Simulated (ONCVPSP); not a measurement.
**Pseudopotential generation for Nb: ONCV, LDA (Perdew-Wang 92)**

Do these settings give a usable potential? It is generated, then checked for transferability, scattering, ghosts and hardness.

The numbers are computed with ONCVPSP 4.0.1.1 (patched build) (LDA (Perdew-Wang 92), scalar-relativistic, spin-unpolarised reference atom).

### 1 Starting point

Typed settings, in words:

- element: niobium (Nb, Z = 41)
- type: optimised norm-conserving Vanderbilt (ONCV)
- frozen core: [Kr]
- valence charge: 5
- reference configuration: 4d4 5s1
- partial waves: 5s: rc 3.15 bohr, ncon 4, nbas 8, qcut 1.7 1/bohr, 1 projector; p scattering state at 0.03 Ha: rc 3.15 bohr, ncon 4, nbas 7, qcut 2.3 1/bohr, 2 projectors, debl 0.9 Ha; 4d: rc 2.15 bohr, ncon 4, nbas 9, qcut 7.2 1/bohr, 3 projectors, debl 3.3 Ha
- local potential: polynomial inside 1.40 bohr (lpopt 1, dvloc0 3 Ha)
- core correction: Teter function, fcfact 4.5, rcfact 1.05

An earlier all-electron run gives the scale for the radii.

All-electron outer shells of the reference configuration (LDA (PZ), scalar-relativistic, ld1.x):

| shell | level (eV) | outermost node (bohr) | outermost maximum (bohr) |
| --- | --- | --- | --- |
| 4p | -34.61 | 0.54 | 1.12 |
| 5s | -4.20 | 1.40 | 3.04 |
| 4d | -3.21 | 0.55 | 1.51 |
| 5p | -1.22 | 1.62 | 4.21 |

### 2 The generation run

Nb.dat reads:

```
# ATOM AND REFERENCE CONFIGURATION
# atsym  z   nc   nv     iexc    psfile
  Nb 41.00    8    2  -001012      upf
#
#   n    l    f
    1    0    2.00
    2    0    2.00
    2    1    6.00
    3    0    2.00
    3    1    6.00
    3    2   10.00
    4    0    2.00
    4    1    6.00
    4    2    4.00
    5    0    1.00
#
# PSEUDOPOTENTIAL AND OPTIMIZATION
# lmax
    2
#
#   l,   rc,      ep,       ncon, nbas, qcut
    0    3.15    0.00    4    8    1.70
    1    3.15    0.03    4    7    2.30
    2    2.15    0.00    4    9    7.20
#
# LOCAL POTENTIAL
# lloc, lpopt,  rc(5),   dvloc0
    4    1    1.40    3.00
#
# VANDERBILT-KLEINMAN-BYLANDER PROJECTORs
# l, nproj, debl
    0    1    1.80
    1    2    0.90
    2    3    3.30
#
# MODEL CORE CHARGE
# icmod, fcfact, rcfact
    3    4.50    1.05
#
# LOG DERIVATIVE ANALYSIS
# epsh1, epsh2, depsh
   -2.00    5.00    0.02
#
# OUTPUT GRID
# rlmax, drl
    6.00    0.01
#
# TEST CONFIGURATIONS
# ncnf
    4
# nvcnf
#   n    l    f
    2
    4    2    4.00
    5    0    0.00
#
    2
    4    2    3.00
    5    0    0.00
#
    2
    4    2    2.00
    5    0    0.00
#
    2
    4    2    3.00
    5    0    2.00
#
```

On the command line:

```
$ oncvpsp.x < Nb.dat > Nb.out
```

The output, Nb.out (without the consistency checks and plot data):

```text
ONCVPSP  (Optimized Norm-Conservinng Vanderbilt PSeudopotential)
scalar-relativistic version 4.0.1.1, modified

#   n    l    f        energy (Ha)
    1    0    2.00    -6.9021982E+02
    2    0    2.00    -9.6567986E+01
    2    1    6.00    -8.6294342E+01
    3    0    2.00    -1.6090462E+01
    3    1    6.00    -1.2732559E+01
    3    2   10.00    -7.2245356E+00
    4    0    2.00    -2.1485001E+00
    4    1    6.00    -1.2719484E+00
    4    2    4.00    -1.1787554E-01
    5    0    1.00    -1.5416063E-01

Reference configufation results
  iterations    25
  all-electron total energy (Ha)   -3.81554599D+03

Begin loop to  construct optimized pseudo wave functions
and semi-local pseudopoentials for all angular momenta

Calculating optimized projector #   1

 for l=   0

    Fraction of norm inside rc  0.393473
    Optimizing pswf for qcut=   1.69 a_B^-1,  ecut=   1.43 Ha
    Residual kinetic energy error=  5.19D-03 Ha

    Energy error per electron        Cutoff
         Ha          eV             Ha
         0.01000     0.27211        1.10
         0.00100     0.02721        5.32
         0.00010     0.00272       15.76
         0.00001     0.00027       19.24

WARNING wellstate: moderately localized bound state found for n= 5 l=  1
WARNING scattering state with energy  0.05000000
WARNING will be used for the first projector

   Wellstate for l =  1  n =  5
     eigenvalue =   0.0500
     asymptotic potential =   0.5500
     half-point radius =  5.2741

   Wellstate for l =  1  n =  7
     eigenvalue =   0.9500
     asymptotic potential =   1.4500
     half-point radius =  7.1562

Calculating optimized projector #   1

 for l=   1

    Fraction of norm inside rc  0.353787
    Optimizing pswf for qcut=   2.30 a_B^-1,  ecut=   2.65 Ha
    Residual kinetic energy error=  1.43D-04 Ha

    Energy error per electron        Cutoff
         Ha          eV             Ha
         0.01000     0.27211        1.01
         0.00100     0.02721        2.08
         0.00010     0.00272        2.88
         0.00001     0.00027        8.34

Calculating optimized projector #   2

 for l=   1

    Fraction of norm inside rc  0.177218
    Optimizing pswf for qcut=   2.30 a_B^-1,  ecut=   2.65 Ha
    Residual kinetic energy error=  7.37D-03 Ha

    Energy error per electron        Cutoff
         Ha          eV             Ha
         0.01000     0.27211        2.57
         0.00100     0.02721       15.23
         0.00010     0.00272       19.95
         0.00001     0.00027       25.16

   Wellstate for l =  2  n =  7
     eigenvalue =   3.1821
     asymptotic potential =   3.6821
     half-point radius =  4.2714

   Wellstate for l =  2  n =  8
     eigenvalue =   6.4821
     asymptotic potential =   6.9821
     half-point radius =  3.7332

Calculating optimized projector #   1

 for l=   2

    Fraction of norm inside rc  0.576396
    Optimizing pswf for qcut=   7.20 a_B^-1,  ecut=  25.92 Ha
    Residual kinetic energy error=  1.21D-07 Ha

    Energy error per electron        Cutoff
         Ha          eV             Ha
         0.01000     0.27211       11.79
         0.00100     0.02721       15.84
         0.00010     0.00272       19.13
         0.00001     0.00027       21.80

Calculating optimized projector #   2

 for l=   2

    Fraction of norm inside rc  0.151337
    Optimizing pswf for qcut=   7.20 a_B^-1,  ecut=  25.92 Ha
    Residual kinetic energy error=  3.94D-06 Ha

    Energy error per electron        Cutoff
         Ha          eV             Ha
         0.01000     0.27211       14.86
         0.00100     0.02721       18.84
         0.00010     0.00272       22.06
         0.00001     0.00027       24.89

Calculating optimized projector #   3

 for l=   2

    Fraction of norm inside rc  0.118300
    Optimizing pswf for qcut=   7.20 a_B^-1,  ecut=  25.92 Ha
    Residual kinetic energy error=  7.38D-05 Ha

    Energy error per electron        Cutoff
         Ha          eV             Ha
         0.01000     0.27211       18.93
         0.00100     0.02721       22.81
         0.00010     0.00272       25.85
         0.00001     0.00027       34.09

Construct Vanderbilt / Kleinmman-Bylander projectors

B matrix Hermiticity error, ll=   1
   1   2   -3.1040E-05

  Orthonormal projector coefficients  2.9985E+00  4.8139E-01

B matrix Hermiticity error, ll=   2
   1   2    1.5048E-04
   1   3   -1.9192E-04
   2   3    2.1210E-04

  Orthonormal projector coefficients -9.0311E-01 -4.3828E-01 -1.6793E-01

Model core correction analysis
  based on d2Exc/dn_idn_j

d2excae - all-electron derivatives

   -1.678699D-02   -1.227610D-02
   -1.227151D-02   -2.488012D-02

d2excps - pseudofunction derivatives with no core correction

   -3.337774D-02   -1.564363D-02
   -1.563974D-02   -2.613533D-02

rms 2nd derivative error    8.653236E-03

rmatch, rhocmatch    1.9613    0.4658

Teter function model core charge with specified parameters

d2excps - pseudofunction derivatives with core correction

   -2.741498D-02   -1.478769D-02
   -1.478328D-02   -2.590969D-02

rms 2nd derivative error    5.626528E-03

Pseudoatom total energy   -4.934478

Diagnostic tests using Vanderbilt-Kleinman-Bylander pseudopotentials
  1 or more projectors used as specified by nproj input data

   l    rcore       rmatch      e in        delta e   norm test  slope test

   0   3.1650310   3.2611282  -0.1541606  -0.0000003   0.9999999   1.0000082

   1   3.1650310   3.2611282   0.0500000   0.0000006   1.0000301   1.0000301
   1   3.1650310   3.2611282   0.9500000  -0.0000001   1.0002974   1.0002974

   2   2.1582771   2.2238071  -0.1178755  -0.0000010   1.0000296   1.0000260
   2   2.1582771   2.2238071   3.1821245   0.0000385   1.0001998   1.0001998
   2   2.1582771   2.2238071   6.4821245   0.0000445   1.0003438   1.0003438

 Testing for bound ghosts
   n   l    E NL Schr. Eq   E Basis Diag.   E Cutoff

       0                       -1.335894     18.64  WARNING - GHOST(-)
   1   0       -0.154161       -0.153056     18.64

   2   1       -0.044899       -0.035583     21.99

   3   2       -0.117877       -0.114277    118.91

 Testing for highly-localized positive-energy ghosts
       l    <radius>/rc     E Basis Diag.   E Cutoff

       1        0.704747        1.075093     21.99  WARNING - GHOST(+)

Test configuration 0

   n   l     f        eae           eps        diff
   1   0  2.0000 -690.21981641
   2   0  2.0000  -96.56798643
   2   1  6.0000  -86.29434239
   3   0  2.0000  -16.09046173
   3   1  6.0000  -12.73255884
   3   2 10.0000   -7.22453564
   4   0  2.0000   -2.14850014
   4   1  6.0000   -1.27194840
   4   2  4.0000   -0.11787554   -0.11787656   -1.02D-06
   5   0  1.0000   -0.15416063   -0.15416089   -2.65D-07

    Total energies and differences
      AE_ref= -3.81554599D+03  AE_tst= -3.81554599D+03  dif=  0.00D+00
      PS_ref= -4.93447781D+00  PS_tst= -4.93447781D+00  dif=  8.88D-16
      PSP excitation error= -8.88D-16

Test configuration 1

   n   l     f        eae           eps        diff
   1   0  2.0000 -690.45932392
   2   0  2.0000  -96.80379008
   2   1  6.0000  -86.53041326
   3   0  2.0000  -16.32721619
   3   1  6.0000  -12.96929592
   3   2 10.0000   -7.46097814
   4   0  2.0000   -2.38731636
   4   1  6.0000   -1.51178078
   4   2  4.0000   -0.35084414   -0.34992446    9.20D-04

    Total energies and differences
      AE_ref= -3.81554599D+03  AE_tst= -3.81529210D+03  dif=  2.54D-01
      PS_ref= -4.93447781D+00  PS_tst= -4.68076025D+00  dif=  2.54D-01
      PSP excitation error=  1.69D-04

Test configuration 2

   n   l     f        eae           eps        diff
   1   0  2.0000 -690.87390532
   2   0  2.0000  -97.22282389
   2   1  6.0000  -86.94905826
   3   0  2.0000  -16.74400803
   3   1  6.0000  -13.38607023
   3   2 10.0000   -7.87817692
   4   0  2.0000   -2.79359426
   4   1  6.0000   -1.91164869
   4   2  3.0000   -0.71012497   -0.71129616   -1.17D-03

    Total energies and differences
      AE_ref= -3.81554599D+03  AE_tst= -3.81476755D+03  dif=  7.78D-01
      PS_ref= -4.93447781D+00  PS_tst= -4.15642699D+00  dif=  7.78D-01
      PSP excitation error=  3.93D-04

Test configuration 3

psatom: WARNING lschvkbb convergence error n,l,iter=   3   2   5
ea(ii),et,emin,emax -1.412625E-01 -1.553888E-01 -1.553888E-01 -1.553888E-01
run_config: WARNING for fully non-local PS atom, stg. 1
 WARNING no output for configuration 4

Test configuration 4

   n   l     f        eae           eps        diff
   1   0  2.0000 -690.30899293
   2   0  2.0000  -96.66423032
   2   1  6.0000  -86.39002235
   3   0  2.0000  -16.18486340
   3   1  6.0000  -12.82697859
   3   2 10.0000   -7.31951900
   4   0  2.0000   -2.23616562
   4   1  6.0000   -1.35493231
   4   2  3.0000   -0.17553984   -0.17726484   -1.72D-03
   5   0  2.0000   -0.17848437   -0.17829407    1.90D-04

    Total energies and differences
      AE_ref= -3.81554599D+03  AE_tst= -3.81556643D+03  dif= -2.04D-02
      PS_ref= -4.93447781D+00  PS_tst= -4.95415132D+00  dif= -1.97D-02
      PSP excitation error= -7.65D-04
```

It took 5.7 s on 1 thread of Neoverse-N1, shared host.

The projector energies used in the p channel were 0.050, 0.950 Ha; the program set a typed value aside.

All-electron and pseudo partial waves u(r) = r·R(r), from the program's wave files:

```csv
r (bohr),5s AE,5s PS,4d AE,4d PS
0.158,-0.0505,0.0215,-0.2163,0.0057
0.315,0.1642,0.0418,-0.3031,0.0416
0.473,0.0556,0.0612,-0.1250,0.1240
0.630,-0.1341,0.0815,0.1219,0.2462
0.788,-0.2483,0.1054,0.3417,0.3871
0.945,-0.2630,0.1340,0.5027,0.5169
1.102,-0.2050,0.1670,0.6073,0.6155
1.260,-0.1054,0.2028,0.6662,0.6751
1.418,0.0101,0.2387,0.6910,0.6989
1.575,0.1244,0.2738,0.6923,0.6972
1.732,0.2292,0.3099,0.6784,0.6802
1.890,0.3207,0.3493,0.6547,0.6550
2.047,0.3963,0.3931,0.6254,0.6254
2.205,0.4571,0.4403,0.5930,0.5929
2.362,0.5035,0.4864,0.5595,0.5595
2.520,0.5377,0.5265,0.5257,0.5257
2.678,0.5609,0.5559,0.4927,0.4927
2.835,0.5746,0.5733,0.4610,0.4609
2.992,0.5805,0.5804,0.4306,0.4306
3.150,0.5799,0.5799,0.4016,0.4016
3.308,0.5738,0.5738,0.3742,0.3742
3.465,0.5635,0.5635,0.3485,0.3485
3.622,0.5497,0.5497,0.3244,0.3244
3.780,0.5331,0.5331,0.3017,0.3017
3.938,0.5145,0.5145,0.2804,0.2804
4.095,0.4945,0.4945,0.2606,0.2606
```

Densities times 4π (e/bohr³); a dash where the program caps the true core:

| r (bohr) | pseudo valence | true core | model core |
| --- | --- | --- | --- |
| 0.158 | 0.0237 | – | 2.058 |
| 0.473 | 0.2916 | – | 1.773 |
| 0.788 | 0.9832 | – | 1.311 |
| 1.102 | 1.271 | – | 0.8249 |
| 1.418 | 1 | 2.984 | 0.4325 |
| 1.732 | 0.649 | 1.049 | 0.1852 |
| 2.047 | 0.4103 | 0.3421 | 0.0612 |
| 2.362 | 0.2668 | 0.1087 | 0.0142 |
| 2.678 | 0.1785 | 0.03423 | 0.001787 |
| 2.992 | 0.1205 | 0.01091 | 3.18e-05 |
| 3.308 | 0.08128 | 0.003473 | 3.634e-05 |
| 3.622 | 0.05513 | 0.001122 | 3.019e-05 |
| 3.938 | 0.03735 | 0.0003629 | 3.073e-06 |

### 3 Transferability, from the output's test configurations

1 test gave no usable energy difference (4d2 5s0).

Energies count from the reference configuration 4d4 5s1; the error is all-electron less pseudo.

| valence configuration | charge | ΔE all-electron (eV) | error AE − PS (meV) |
| --- | --- | --- | --- |
| 4d4 5s0 | +1 | 6.909 | +4.6 |
| 4d3 5s0 | +2 | 21.183 | +11 |
| 4d3 5s2 | 0 | -0.556 | -21 |

### 4 Does it scatter like the atom?

Taken from the files of the generation run. The phase is arctan(r·R′/R) of the radial function R, unwrapped, with energies in Ha. A pole is an energy at which the radial function vanishes at the test radius. The pseudo phase is shifted by a multiple of π to meet the all-electron one at the reference energy. Levels narrower than the energy grid can be missing from the poles. The last column is the largest difference on the grid between −0.5 and +0.5 Ha.

| channel | radius (bohr) | reference (Ha) | poles AE | poles PS | window around the reference with phases within 0.05 rad (Ha) | largest difference near zero (rad) |
| --- | --- | --- | --- | --- | --- | --- |
| s | 3.20 | -0.15 | 0.56, 3.53 | -1.32, 0.51, 2.20 | -1.3 to 0.8 | 0.010 |
| p | 3.20 | 0.05 | -1.26, 1.01, 4.05 | 1.01, 1.08, 3.77 | -1.1 to 1.1 | 0.010 |
| d | 2.18 | -0.12 | 0.54 | 0.54 | the whole range | 0.000 |

Phases (rad) along the scan:

```csv
E (Ha),s AE,s PS,d AE,d PS
-1.98,1.371,4.502,1.247,1.247
-1.62,1.331,4.463,1.190,1.190
-1.26,1.274,1.293,1.092,1.092
-0.90,1.158,1.159,0.883,0.883
-0.54,0.784,0.780,0.241,0.241
-0.18,-0.780,-0.780,-0.935,-0.935
0.18,-1.391,-1.396,-1.388,-1.388
0.54,-1.563,-1.582,-1.572,-1.572
0.90,-1.677,-1.759,-1.695,-1.695
1.26,-1.838,-3.016,-1.822,-1.822
1.62,-2.466,-4.511,-2.019,-2.019
1.98,-4.192,-4.663,-2.489,-2.489
2.34,-4.507,-4.741,-3.549,-3.549
2.70,-4.608,-4.820,-4.176,-4.176
3.06,-4.663,-4.969,-4.402,-4.402
3.42,-4.702,-5.851,-4.512,-4.512
3.78,-4.737,-7.488,-4.579,-4.579
4.14,-4.775,-7.694,-4.625,-4.625
4.50,-4.827,-7.768,-4.661,-4.661
4.86,-4.930,-7.810,-4.691,-4.691
```

### 5 Plane-wave cutoff and ghosts

From the same output: the cutoffs (Ha) at which the residual kinetic energy of the hardest occupied pseudo-wave falls to 1 and 0.1 mHa per electron are 16 Ha and 19 Ha.

The program's own ghost test: GHOST(-) flagged for s at -36.4 eV; GHOST(+) flagged for p at 29.3 eV.

Cutoff (Ha) at which the first wave of each channel reaches a given error (Ha per electron):

```csv
error,s,p,d
1.0e-02,1.1,1.0,11.8
3.2e-03,1.8,1.5,13.9
1.0e-03,5.3,2.1,15.8
3.2e-04,13.3,2.5,17.6
1.0e-04,15.8,2.9,19.1
3.2e-05,17.3,4.8,20.6
1.0e-05,19.2,8.3,21.8
```

### 6 What came out

| quantity | value |
| --- | --- |
| cutoffs for 1 and 0.1 mHa per electron, occupied waves | 16 Ha and 19 Ha |
| bound ghosts | s at -36.35 eV |
| GHOST(+) flags | p at 29 eV |
| largest test error (AE − PS) | -21 meV, for 4d3 5s2 (1 test unsolved) |
| largest phase difference near zero energy, channels read | 0.010 rad |
| rms error of d²Exc/dn², without and with the model core | 8.65 and 5.63 mHa |
| projector energies reset by the program | p: 0.050, 0.950 Ha |

In words: It has a bound ghost (s), a state that the atom doesn't have, and that rules the file out. The worst unpolarised test, 4d3 5s2, is off by 21 meV on 0.6 eV; by total energies transferability rates as good where solved. Atomic tests can pass in spite of a ghost, since they solve only for the levels asked. Of the tests 1 gave no usable energy difference, which is a warning in itself. It counts as soft on the atom at that tolerance, with 16 Ha needed at the looser tolerance. At the looser tolerance the 4d wave is the slowest; 5s needs 5 Ha. Near zero energy the phases of the channels with partial waves agree within 0.010 rad. The pseudo curves have a pole with no partner nearby in the atom's: s at -1.32 Ha. The program also flags highly localised states, GHOST(+) (p). These are tests on the free atom; a crystal test is still owed.
